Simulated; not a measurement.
# ZrGa2Se2: one candidate of a structure search, part 3 of 4

Aim: relax a trial structure of ZrGa2Se2 and see where it ends.

DFT PBE, scalar-relativistic, plane waves, PAW. The steps go on from the part before.

### 4 Spin check on a coarse mesh

Contents of input.yaml:

```yaml
crystal:
  lattice:
    - [2.6065552742, -3.2988026966, 0.0]
    - [2.6065552742, 3.2988026966, 0.0]
    - [0.0, 0.0, 9.1462425723]
  atoms:
    - { symbol: Zr, position: [0.0, 0.0, 0.5], spin: 1.0 }
    - { symbol: Ga, position: [0.0, 0.0, 0.8059601857] }
    - { symbol: Ga, position: [0.0, 0.0, 0.1940398143] }
    - { symbol: Se, position: [0.0, 0.5, 0.0] }
    - { symbol: Se, position: [0.5, 0.0, 0.0] }
basis:
  ecutwfc: 420
kpoints:
  mp_grid: { grid: [4, 4, 2] }
hamiltonian:
  xc: pbe
scf:
  occupations: { method: gaussian, width: 0.1 }
  lower_state_search: "off"
output:
  forces: true
  stress: true
  eigenvalues: true
  populations: true
magnetization:
  spin_polarized: true
```

The run is started by

```console
$ dft run input.yaml --threads 1 --pin off --max-ram 2560MiB --backend cpu --events-out ev --progress --plain --runs-dir out
```

The program printed, cut to the lines that bear on the results:

```text
[...]
SCF converged after 20 iterations
Magnetization: 2.3645 μB (36.1822 up, 33.8178 down)
Absolute magnetization: 2.3887 μB (∫|ρ↑−ρ↓|, with the PAW one-centre terms)
Spin contamination: 0.0312 ħ² per cell (⟨S²⟩ above its minimum at these occupations)
[...]
        0.000000       1.043597       0.000000
        0.000000       0.000000       0.283458
  P = ⅓ Tr σ = 0.6971 GPa (6.971 kbar)
--- Band table (eV; the first three rows and the last of 28) ---
[...]
--- Löwdin populations: 5 sites ---
  site symbol       q [e]    m [muB]
     0     Zr     11.5100     2.0095
     1     Ga     13.1571     0.1275
     2     Ga     13.1571     0.1275
     3     Se     15.9663     0.0082
     4     Se     15.9663     0.0082
  spilling = 0.003473 (of n_electrons = 70.000000)
```

Run time: 20 s. Hardware: 1 thread of Intel Xeon Platinum 8375C at 2.90GHz (Ice Lake), shared host; peak memory 0.55 GiB.

Site by site:

| atom | moment in the atom's sphere (μB) | Löwdin electrons |
| --- | --- | --- |
| Zr1 | 1.03 | 11.51 |
| Ga2 | 0.03 | 13.16 |
| Ga3 | 0.03 | 13.16 |
| Se4 | 0.00 | 15.97 |
| Se5 | 0.00 | 15.97 |

The Löwdin counts miss 0.24 of the 70 electrons, which the atomic orbitals do not span, so they are no charges.

The same cell is solved with trial moments on Zr. The largest site moment that stays is 1.03 μB and the cell's total 2.36 μB. The workflow keeps spin only above 0.25 μB on a site, so spin is kept from here on.

### 5 Relaxation on the finer mesh

The end of the coarse run is made exact in the group found at a tolerance of 0.06 Å and reduced to its primitive cell.

Contents of input.yaml:

```yaml
crystal:
  lattice:
    - [2.6065552742, -3.2988026966, 0.0]
    - [2.6065552742, 3.2988026966, 0.0]
    - [0.0, 0.0, 9.1462425723]
  atoms:
    - { symbol: Zr, position: [0.0, 0.0, 0.5], spin: 1.13 }
    - { symbol: Ga, position: [0.0, 0.0, 0.8059601857] }
    - { symbol: Ga, position: [0.0, 0.0, 0.1940398143] }
    - { symbol: Se, position: [0.0, 0.5, 0.0] }
    - { symbol: Se, position: [0.5, 0.0, 0.0] }
basis:
  ecutwfc: 420
kpoints:
  mp_grid: { grid: [10, 10, 4] }
hamiltonian:
  xc: pbe
scf:
  occupations: { method: gaussian, width: 0.1 }
output:
  forces: true
  stress: true
  eigenvalues: true
  populations: true
  write_density: true
  write_potential: true
  elf: true
  volumetric_format: npy
magnetization:
  spin_polarized: true
relax:
  adjacent_minimum: "off"
  f_tol: 0.01
  max_steps: 80
  cell: { stress_tol: 0.05 }
```

The run is started by

```console
$ dft run input.yaml --threads 1 --pin off --max-ram 2560MiB --backend cpu --events-out ev --progress --plain --runs-dir out
```

The program printed:

```text
Warning: RAYON_NUM_THREADS=1 ignored (pool sized by the plan → 1); use --threads N
[... 10 set-up lines as earlier in the session ...]
Crystal: 5 atoms, lattice volume = 157.288 Å³
Basis set: ecut = 420 eV, 3029 PW (Γ), exchange–correlation on 60×60×128 points (8 copies of the dense FFT grid, shifted against one another)
Bands: 43, of which v1, the nominal top of the filled ones, is band 35 counted from 1 (34 counted from 0)
[... 1 set-up line as earlier in the session ...]
Space group: Cmmm (ITA 65), of the structure as read, at distance tolerance 5.4e-5 Å
Magnetic group: BNS 65.481 (UNI 579), of the structure as read, at distance tolerance 5.4e-5 Å
k-points: 93 of 400
[... 7 set-up lines as earlier in the session ...]
Initial density: superposition of atomic densities (chi_scale 0.1, normalization cell, long waves 19 % of neutral atoms (reshape's long-wave potential 1.19 eV rms, cloud 2.95 Å wide))
Starting moments: Σ|m| = 1.13 μB on 1 of 5 sites
[... 2 set-up lines as earlier in the session ...]
SCF iter   1: F=—  HF=-22700.046127 eV  |F-HF|=—  |Δ(HF+E_count)|=         —  Δρ=6.28e-2 (↑6.28e-2 ↓6.06e-2)  dr2=2.39e2  dr2_m=3.64e-2  M=1.147 μB ∫|m|=1.231 μB  β_m=0.30  ethr=3.10e-3  ⟨swp⟩=6.0  Hψ=30643  notcnv=0
Mixer restart at iter 1: flushing history
preconditioner: auto → Kerker (q_TF=auto, 2.384 Å⁻¹)  [metal: Δε(μ)=0.003 eV  Ē_g=11.217 eV  σ=0.100 eV  W_gap=0.02  n_scr=36 (ndim 8)  ℏωp=19.2 eV  f_vac=0.091  D(μ)=5.46/eV (n_scr^D=42)]
spin=Collinear: Kerker preconditioning applied to the charge; magnetization (m = ρ↑ − ρ↓) channel mixes plain (no charge-response kernel on spin).
SCF iter   2: F=—  HF=-22693.390875 eV  |F-HF|=—  |Δ(HF+E_count)|=    6.66e0  Δρ=4.02e-2 (↑4.02e-2 ↓3.95e-2)  dr2=1.19e2  dr2_m=2.39e-2  M=1.144 μB ∫|m|=1.199 μB  β_m=0.57  ethr=3.10e-3  ⟨swp⟩=3.0  Hψ=15711  notcnv=0  defer=379
SCF iter   3: F=—  HF=-22683.286665 eV  |F-HF|=—  |Δ(HF+E_count)|=    1.01e1  Δρ=1.67e-2 (↑1.67e-2 ↓1.53e-2)  dr2=1.84e0  dr2_m=3.39e-2  M=1.636 μB ∫|m|=1.649 μB  β_m=0.67  ethr=3.10e-3  ⟨swp⟩=4.0  Hψ=16992  notcnv=0  defer=326
SCF iter   4: F=—  HF=-22684.795899 eV  |F-HF|=—  |Δ(HF+E_count)|=    1.51e0  Δρ=6.84e-3 (↑6.84e-3 ↓5.83e-3)  dr2=6.73e-1  dr2_m=6.67e-3  M=1.734 μB ∫|m|=1.778 μB  β_m=0.81  ethr=2.63e-3  ⟨swp⟩=2.7  Hψ=15134  notcnv=0  defer=318
SCF iter   5: F=—  HF=-22684.808240 eV  |F-HF|=—  |Δ(HF+E_count)|=   1.23e-2  Δρ=3.29e-3 (↑3.29e-3 ↓2.82e-3)  dr2=2.26e-1  dr2_m=1.63e-3  M=1.921 μB ∫|m|=1.974 μB  β_m=0.90  ethr=9.62e-4  ⟨swp⟩=2.7  Hψ=15050  notcnv=0  defer=317
SCF iter   6: F=—  HF=-22684.860343 eV  |F-HF|=—  |Δ(HF+E_count)|=         —  Δρ=4.36e-3 (↑4.36e-3 ↓2.57e-3)  dr2=1.13e-1  dr2_m=9.25e-3  M=2.274 μB ∫|m|=2.306 μB  β_m=0.90  ethr=3.22e-4  ⟨swp⟩=2.1  Hψ=13318  notcnv=0  defer=322
SCF iter   7: F=—  HF=-22684.868448 eV  |F-HF|=—  |Δ(HF+E_count)|=   8.10e-3  Δρ=2.47e-3 (↑2.47e-3 ↓1.71e-3)  dr2=2.54e-2  dr2_m=2.00e-3  M=2.462 μB ∫|m|=2.477 μB  β_m=0.79  ethr=1.62e-4  ⟨swp⟩=2.1  Hψ=13443  notcnv=0  defer=329
SCF iter   8: F=—  HF=-22684.855600 eV  |F-HF|=—  |Δ(HF+E_count)|=   1.28e-2  Δρ=1.14e-3 (↑1.14e-3 ↓8.03e-4)  dr2=8.82e-3  dr2_m=6.64e-4  M=2.489 μB ∫|m|=2.501 μB  β_m=0.88  ethr=3.63e-5  ⟨swp⟩=2.2  Hψ=12534  notcnv=0  defer=319
SCF iter   9: F=—  HF=-22684.858175 eV  |F-HF|=—  |Δ(HF+E_count)|=   2.58e-3  Δρ=2.45e-4 (↑2.45e-4 ↓2.28e-4)  dr2=6.66e-4  dr2_m=1.66e-5  M=2.602 μB ∫|m|=2.608 μB  β_m=0.94  ethr=1.26e-5  ⟨swp⟩=2.0  Hψ=12327  notcnv=0  defer=323
SCF iter  10: F=—  HF=-22684.858548 eV  |F-HF|=—  |Δ(HF+E_count)|=   3.72e-4  Δρ=1.12e-4 (↑1.12e-4 ↓8.46e-5)  dr2=5.41e-5  dr2_m=4.22e-6  M=2.619 μB ∫|m|=2.625 μB  β_m=0.86  ethr=9.51e-7  ⟨swp⟩=2.0  Hψ=14513  notcnv=0  defer=321
SCF iter  11: F=—  HF=-22684.858597 eV  |F-HF|=—  |Δ(HF+E_count)|=   4.89e-5  Δρ=5.36e-5 (↑5.36e-5 ↓3.91e-5)  dr2=1.27e-5  dr2_m=1.36e-6  M=2.620 μB ∫|m|=2.626 μB  β_m=0.93  ethr=7.73e-8  ⟨swp⟩=2.2  Hψ=14426  notcnv=0  defer=321
SCF iter  12: F=—  HF=-22684.858624 eV  |F-HF|=—  |Δ(HF+E_count)|=   2.71e-5  Δρ=1.81e-5 (↑1.81e-5 ↓1.15e-5)  dr2=1.02e-6  dr2_m=1.72e-7  M=2.620 μB ∫|m|=2.626 μB  β_m=0.96  ethr=1.82e-8  ⟨swp⟩=2.3  Hψ=13639  notcnv=0  defer=321
SCF iter  13: F=—  HF=-22684.858625 eV  |F-HF|=—  |Δ(HF+E_count)|=   1.66e-6  Δρ=7.18e-6 (↑7.18e-6 ↓4.67e-6)  dr2=3.08e-7  dr2_m=2.14e-8  M=2.619 μB ∫|m|=2.625 μB  β_m=0.98  ethr=1.46e-9  ⟨swp⟩=2.3  Hψ=13520  notcnv=0  defer=321
SCF iter  14: F=—  HF=-22684.858626 eV  |F-HF|=—  |Δ(HF+E_count)|=   3.20e-7  Δρ=2.38e-6 (↑2.38e-6 ↓1.88e-6)  dr2=3.94e-8  dr2_m=2.64e-9  M=2.619 μB ∫|m|=2.625 μB  β_m=0.99  ethr=4.40e-10  ⟨swp⟩=2.2  Hψ=13872  notcnv=0  defer=321
SCF iter  15: F=—  HF=-22684.858626 eV  |F-HF|=—  |Δ(HF+E_count)|=   4.59e-8  Δρ=1.91e-6 (↑1.91e-6 ↓8.30e-7)  dr2=2.85e-8  dr2_m=1.57e-9  M=2.619 μB ∫|m|=2.624 μB  β_m=1.00  ethr=5.63e-11  ⟨swp⟩=12.8  Hψ=55847  notcnv=0
iter 16 did not close the SCF: its close was put off until two iterations running show no level that it waits for move by more than its bar (scf_convergence_deferred on its scf_iter line)
SCF iter  16: F=-22684.858626 eV  HF=-22684.858626 eV  |F-HF|=1.57e-9  |Δ(HF+E_count)|=   8.95e-9  Δρ=7.67e-7 (↑7.67e-7 ↓5.24e-7)  dr2=4.67e-9  dr2_m=2.16e-10  M=2.619 μB ∫|m|=2.624 μB  β_m=1.00  ethr=4.07e-11  ⟨swp⟩=7.0  Hψ=40400  notcnv=0
SCF iter  17: F=-22684.858626 eV  HF=-22684.858626 eV  |F-HF|=3.47e-9  |Δ(HF+E_count)|=   3.69e-9  Δρ=5.71e-7 (↑5.71e-7 ↓5.09e-7)  dr2=1.32e-9  dr2_m=6.74e-11  M=2.619 μB ∫|m|=2.624 μB  ethr=6.66e-12  ⟨swp⟩=4.6  Hψ=40982  notcnv=0
SCF 1 converged in 17 iterations: F = -22684.858626 eV  dr2 = 1.32e-9
relax step   1: F+E_penalty+E_count = -22684.85862569 eV  Δ(F+E_penalty+E_count) = +0.000e0 eV  max|allowed force component| = 3.171e-2 eV/Å  Δτ_max = 0.0000 Å  P = +0.814 GPa  Ω = 157.288 Å³  (17 SCF iters, dr2 threshold 1.00e-7 eV, accepted)
[... from here on, the SCF cycles and remarks between the steps are left out ...]
relax step   2: F+E_penalty+E_count = -22684.87354282 eV  Δ(F+E_penalty+E_count) = -1.492e-2 eV  max|allowed force component| = 6.384e-2 eV/Å  Δτ_max = 0.0034 Å  P = -0.009 GPa  Ω = 160.675 Å³  energy of the carried Pulay correction = -3.719e-4 eV  (12 SCF iters, dr2 threshold 5.00e-7 eV, accepted)
relax step   3: F+E_penalty+E_count = -22684.87498086 eV  Δ(F+E_penalty+E_count) = -1.438e-3 eV  max|allowed force component| = 2.116e-2 eV/Å  Δτ_max = 0.0116 Å  P = +0.013 GPa  Ω = 161.257 Å³  energy of the carried Pulay correction = -4.350e-4 eV  (10 SCF iters, dr2 threshold 2.55e-7 eV, accepted)
relax step   4: F+E_penalty+E_count = -22684.87535728 eV  Δ(F+E_penalty+E_count) = -3.764e-4 eV  max|allowed force component| = 3.876e-2 eV/Å  Δτ_max = 0.0238 Å  P = -0.019 GPa  Ω = 163.034 Å³  energy of the carried Pulay correction = -6.262e-4 eV  (13 SCF iters, dr2 threshold 3.19e-8 eV, accepted)
relax step   5: F+E_penalty+E_count = -22684.87585102 eV  Δ(F+E_penalty+E_count) = -4.937e-4 eV  max|allowed force component| = 1.015e-2 eV/Å  Δτ_max = 0.0112 Å  P = +0.004 GPa  Ω = 162.328 Å³  energy of the carried Pulay correction = -5.505e-4 eV  (11 SCF iters, dr2 threshold 9.39e-8 eV, accepted)
relax step   6: F+E_penalty+E_count = -22684.87593431 eV  Δ(F+E_penalty+E_count) = -8.329e-5 eV  max|allowed force component| = 2.049e-3 eV/Å  Δτ_max = 0.0009 Å  P = -0.005 GPa  Ω = 162.389 Å³  energy of the carried Pulay correction = -5.570e-4 eV  (9 SCF iters, dr2 threshold 1.90e-8 eV, accepted)
relax step   7: F+E_penalty+E_count = -22684.87647461 eV  Δ(F+E_penalty+E_count) = -5.403e-4 eV  max|allowed force component| = 2.145e-3 eV/Å  Δτ_max = 0.0000 Å  P = -0.007 GPa  Ω = 162.389 Å³  stress off target by 1.13e-2 GPa  SCF on the basis re-selected at this cell (its energy is not comparable with the rows above)  (12 SCF iters)
basis re-selected at this cell: Δ(F+E_penalty+E_count) = -5.403e-4 eV, ΔP = -0.002 GPa vs the last step (what re-selecting the basis moved, of the pressure what is left beyond the Pulay correction that the steps carried, after the strain that the cell walked since its last selection, with what the two solves' SCF thresholds leave and, on support functions, any second-order correction that the steps lacked; it is no measure of the basis error at this ecutwfc). This SCF's stress stands 1.13e-2 GPa from its target on what of the cell is left free (relax.cell.stress_tol is 5.00e-2 GPa) and its largest allowed force component is 2.14e-3 eV/Å (relax.f_tol is 1.00e-2 eV/Å): within both
SCF converged after 12 iterations
Magnetization: 2.8543 μB (36.4271 up, 33.5729 down)
Absolute magnetization: 2.8588 μB (∫|ρ↑−ρ↓|, with the PAW one-centre terms)
Spin contamination: 0.0338 ħ² per cell (⟨S²⟩ above its minimum at these occupations)
Per-site moments (μB) at R_I (Å): [(1.2002785635941213, 1.1632043244910226), (0.04078959443504804, 1.1388030233729434), (0.040789594435047996, 1.1388030233729434), (0.008733007743090123, 1.0998634567141714), (0.00873300774309002, 1.0998634567141714)]
Free energy (F): -22684.876475 eV
Harris-Foulkes:  -22684.876475 eV  (|F-HF|=6.55e-11)
Internal energy: -22684.853458 eV  (E = F + TS)
E sigma→0 (E₀):  -22684.864967 eV
Entropy (-TS):   -0.023016 eV (-4.603 meV/atom)
Fermi energy:    5.870805 eV
--- Per-component energies (eV) ---
  E_band       = -1230.652423
  E_kinetic    = 792.608683
  E_local      = -14060.462699  (includes V_loc(G=0)·N_el)
  E_nonlocal   = -264.256770
  E_hartree    = 6625.836571
  E_xc         = -504.385296
  E_vxc        = -497.330734  (∫ρ·V_xc dr)
  E_paw        = -10747.154940  (= ΣΔE_a)
  E_vpaw       = -452.882395  (= ΣTr[D̂ρ^β])
  E_aug_tail   = -0.001378  (compensation charges beyond the density's cutoff)
  E_ewald      = -4527.037630
  E_smearing   = -0.023016  (= −TS)
  E_closure    = -0.000000  (closes the sum)
  Σ components = -22684.876475   (vs F -22684.876475, Δ=0.00e0)
--- Forces (eV/Å), atoms counted from 1 ---
  atom   1  Zr     0.00000000     0.00000000     0.00000000
  atom   2  Ga     0.00000000    -0.00000000     0.00214453
  atom   3  Ga     0.00000000     0.00000000    -0.00214453
  atom   4  Se     0.00000000     0.00000000     0.00000000
  atom   5  Se    -0.00000000    -0.00000000     0.00000000
  max |Σ_I F_I| component: 3.13e-30 eV/Å
--- Stress (GPa, compression-positive) ---
       -0.003705       0.000000      -0.000000
        0.000000      -0.011348      -0.000000
       -0.000000      -0.000000      -0.006340
  P = ⅓ Tr σ = -0.0071 GPa (-0.071 kbar)
--- Band table (eV; the first three rows and the last of 186) ---
  k-point 0 ↑: bands = ["-44.3163", "-42.4022", "-42.3561", "-42.3480", "-42.3459", "-42.3327", "-42.3305", "-42.2240", "-42.2234", "-42.2227", "-42.2200", "-22.4250", "-22.4055", "-22.2979", "-9.5808", "-9.2133", "-9.1939", "-9.1793", "-9.1711", "-9.1670", "-9.1579", "-9.1545", "-9.1422", "-9.1298", "-9.1069", "-5.2856", "-1.4859", "-0.2894", "0.4174", "2.2602", "3.8071", "4.2842", "4.3307", "4.7806", "5.2412", "5.3624", "5.8971", "6.0410", "6.7907", "8.5007", "8.7938", "8.8964", "9.1667"]
[... 3 lines left out ...]
--- Relaxed structure (6 steps of the walk, 6 accepted, 1 SCFs on fresh bases) ---
  F+E_penalty+E_count = -22684.87647461 eV   max|allowed force component| = 2.145e-3 eV/Å   (the final SCF, on the basis selected at the relaxed cell)
  cell:  # Å, volume = 162.3886 Å³
    - [2.666335652640415, -3.3296541619956117, 0.0]
    - [2.666335652640415, 3.3296541619956117, 0.0]
    - [0.0, 0.0, 9.145585086744044]
  atoms:
    - { symbol: Zr, position: [6.237514557711155e-35, 1.5668988913125613e-35, 0.49999999999999994] }
    - { symbol: Ga, position: [-5.740297247207861e-36, -5.24464539111938e-35, 0.8083333919861116] }
    - { symbol: Ga, position: [-6.894796278128531e-36, -5.360095294211447e-35, 0.19166660801388827] }
    - { symbol: Se, position: [2.7755575615628914e-17, 0.4999999999999999, -7.586606028711864e-20] }
    - { symbol: Se, position: [0.4999999999999999, 2.7755575615628914e-17, -7.586606028711864e-20] }
--- Löwdin populations: 5 sites ---
  site symbol       q [e]    m [muB]
     0     Zr     11.4983     2.3509
     1     Ga     13.1468     0.1724
     2     Ga     13.1468     0.1724
     3     Se     15.9740     0.0218
     4     Se     15.9740     0.0218
  spilling = 0.003714 (of n_electrons = 70.000000)
```

Run time: 11 min. Hardware: 1 thread of Intel Xeon Platinum 8375C at 2.90GHz (Ice Lake), shared host; peak memory 1.1 GiB.

The steps of the relaxation:

```csv
step,energy from step 1 (eV/cell),largest force component (eV/Å),pressure (GPa),volume (Å³)
1,0.0000,0.0317,0.81,157.29
2,-0.0149,0.0638,-0.01,160.68
3,-0.0164,0.0212,0.01,161.26
4,-0.0167,0.0388,-0.02,163.03
5,-0.0172,0.0102,0.00,162.33
6,-0.0173,0.0020,-0.01,162.39
7,-0.0178,0.0021,-0.01,162.39
```

Step 1 is the start. Step 7 repeats the geometry before it on a plane-wave basis chosen anew for that cell, so its energy need not be comparable with the rows above.

Lengths and angles in the start's conventional setting:

|  | before | after | change |
| --- | --- | --- | --- |
| a (Å) | 5.213 | 5.333 | +2.3 % |
| b (Å) | 6.598 | 6.659 | +0.9 % |
| c (Å) | 9.146 | 9.146 | 0.0 % |
| volume (Å³/atom) | 31.46 | 32.48 | +3.2 % |
| shortest distance (Å) | 2.607 | 2.666 | +2.3 % |
| space group (0.01 Å) | Cmmm | Cmmm | same |

The run keeps the 8 symmetry operations of the start, so it could not have lowered the symmetry.

Per atom:

| atom | moment in the atom's sphere (μB) | Löwdin electrons |
| --- | --- | --- |
| Zr1 | 1.20 | 11.50 |
| Ga2 | 0.04 | 13.15 |
| Ga3 | 0.04 | 13.15 |
| Se4 | 0.01 | 15.97 |
| Se5 | 0.01 | 15.97 |

The Löwdin counts miss 0.26 of the 70 electrons, which the atomic orbitals do not span, so they are no charges.

Axes a, b and c in the maps are those of this run's conventional cell (a, b, c = 5.333, 6.659, 9.146 Å).

Density in a lattice plane of the grid's cell (edges 5.33 and 9.15 Å, at 0.000 of the third edge), which holds Zr and Ga.

Ten even steps from '0' (0.01 e/Å³) to '9' (46.61 e/Å³):
```
00000000000000
00000000000000
20000000000000
92000000000002
00000000000000
00000000000000
00000000000000
00000000000000
00000000000000
00000000000000
00000000000000
00000000000000
00000000000000
00000000000000
00000000000000
92000000000002
20000000000000
00000000000000
00000000000000
00000000000000
```
Columns run along the first of these edges and rows up along the second, over one cell in 14 and 20 even steps from the bottom left corner. Atoms in the plane (fractional): Zr at (0.00, 0.50), Ga at (0.00, 0.81), Ga at (0.00, 0.19).

ELF in the same plane.

Ten even steps from ' ' (0.00) to '@' (0.80):
```
....::....          ....::..
::::::::..          ..::::::
  ..----..          ..----..
++  ----::          ::----  
::--==++==..      ..==++==--
****####==..      ..==####**
========--..........--======
**++::....::::::::::....::++
%%@@##....::--==--::....##@@
  ##@@..  ::======::  ..@@##
%%@@##....::--==--::....##@@
**++::....::::::::::....::++
========--..........--======
****####==..      ..==####**
::--==++==..      ..==++==--
++  ----::          ::----  
  ..----..          ..----..
::::::::..          ..::::::
....::....          ....::..
............      ..........
```
Columns run along the first of these edges and rows up along the second, over one cell in 14 and 20 even steps from the bottom left corner. Atoms in the plane (fractional): Zr at (0.00, 0.50), Ga at (0.00, 0.81), Ga at (0.00, 0.19).

Both are smooth fields of the valence electrons: close to the nuclei they are not physical.

Spin density (up less down) in a lattice plane of the grid's cell (edges 5.33 and 9.15 Å, at 0.000 of the third edge), which holds Zr and Ga.

Ten even steps from ' ' (0.00 e/Å³) to '@' (0.25 e/Å³):
```
                            
                            
                            
..                          
                            
                            
  ......              ......
::==--....          ....--==
++@@**::..          ..::**@@
%%**==::..          ..::==**
++@@**::..          ..::**@@
::==--....          ....--==
  ......              ......
                            
                            
..                          
                            
                            
                            
                            
```
Columns run along the first of these edges and rows up along the second, over one cell in 14 and 20 even steps from the bottom left corner. Atoms in the plane (fractional): Zr at (0.00, 0.50), Ga at (0.00, 0.81), Ga at (0.00, 0.19).

Maxima of ELF outside the ion cores: 0.82 beside Se, off the lines to its neighbours, 0.8 Å from Se; 0.65 beside Ga, off the lines to its neighbours, 1.3 Å from Ga; 0.61 between the atoms, 2.1 Å from Zr.

(Part 3 of 4 ends here.)
